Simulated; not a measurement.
# Cu3Sb: the cost of one run

Method: DFT PBE, scalar-relativistic, plane waves, PAW.

1 further run of the same task is left out (set aside as unsound or not needed).

## 1. The starting structure

It takes space group Fm-3m (No. 225, cubic). Conventional cell: a = 6.249 Å, b = 6.249 Å, c = 6.249 Å, α = 90.00°, β = 90.00°, γ = 90.00°. Cu (site symmetry m-3m) has 8 Cu at 2.71 Å as nearest neighbours. Around Cu (site symmetry -43m) lie 4 Cu at 2.71 Å and 4 Sb at 2.71 Å. Around Sb (site symmetry m-3m) lie 8 Cu at 2.71 Å.

Coordinates:

```cif
data_structure
_symmetry_space_group_name_H-M 'Fm-3m'
_symmetry_Int_Tables_number 225
_cell_length_a 6.2490
_cell_length_b 6.2490
_cell_length_c 6.2490
_cell_angle_alpha 90.000
_cell_angle_beta 90.000
_cell_angle_gamma 90.000
_cell_volume 244.03
loop_
_atom_site_label
_atom_site_type_symbol
_atom_site_symmetry_multiplicity
_atom_site_Wyckoff_symbol
_atom_site_fract_x
_atom_site_fract_y
_atom_site_fract_z
_atom_site_occupancy
Cu1 Cu 4 b 0.50000 0.00000 0.00000 1
Cu2 Cu 8 c 0.25000 0.75000 0.75000 1
Sb1 Sb 4 a 0.00000 0.00000 0.00000 1
```

It goes back to an entry of the Materials Project, which need not be the stable form.

This cell was relaxed beforehand with the same method: volume 15.25 Å³/atom, gap on the mesh none (metal).

## 2. Plan of the line

The energy is mapped over a normal mode and a strain (zone-centre modes of the cell shown) (x along [1 0 0], y along [0 1 0], z along [0 0 1] of the conventional cell).

- amplitude of mode 4 (70 cm⁻¹), largest displacement in the unstrained cell: 5 values from −0.595 to 0.595 Å
- strain +e along z and -e/2 along x and y: 5 values from −7.0 to 7.0 %

Nothing else is relaxed (the pattern is fixed in fractional coordinates). Energies count from the relaxed high-symmetry cell. Points are written as (first, second).

The modes come from a phonon run on the reference cell, made beforehand.

Displacement patterns for an amplitude of 1 (Å):

| atom | x1 | y1 | z1 |
| --- | --- | --- | --- |
| Cu1 | 1.000 | 0.000 | 0.000 |
| Cu2 | -0.013 | 0.000 | 0.000 |
| Cu3 | -0.013 | 0.000 | 0.000 |
| Sb4 | -0.508 | 0.000 | 0.000 |

## 3. Grid point (−0.595 Å, −7.0 %)

input.yaml

```yaml
crystal:
  lattice:
    - [0.0, 3.2338715432, 2.9057976185]
    - [3.2338715432, 0.0, 2.9057976185]
    - [3.2338715432, 3.2338715432, 0.0]
  atoms:
    - { symbol: Cu, position: [0.595214821, 0.404785179, 0.404785179] }
    - { symbol: Cu, position: [0.2487487987, 0.2512512013, 0.2512512013] }
    - { symbol: Cu, position: [0.7487487987, 0.7512512013, 0.7512512013] }
    - { symbol: Sb, position: [-0.0483861969, 0.0483861969, 0.0483861969] }
basis:
  ecutwfc: 520.0
kpoints:
  mp_grid: { grid: [12, 12, 12] }
hamiltonian:
  xc: pbe
scf:
  occupations: { method: gaussian, width: 0.15 }
output:
  forces: true
  stress: true
  eigenvalues: true
```

The run is started by

```sh
$ dft run input.yaml --threads 2 --pin off --max-ram 4096MiB --backend cpu --events-out ev --progress --plain --runs-dir out
```

**Question.** How long does this run take on 2 threads of Arm Neoverse V2, shared host, and how much memory does it need?

About 50 s, with a peak of 0.89 GiB.
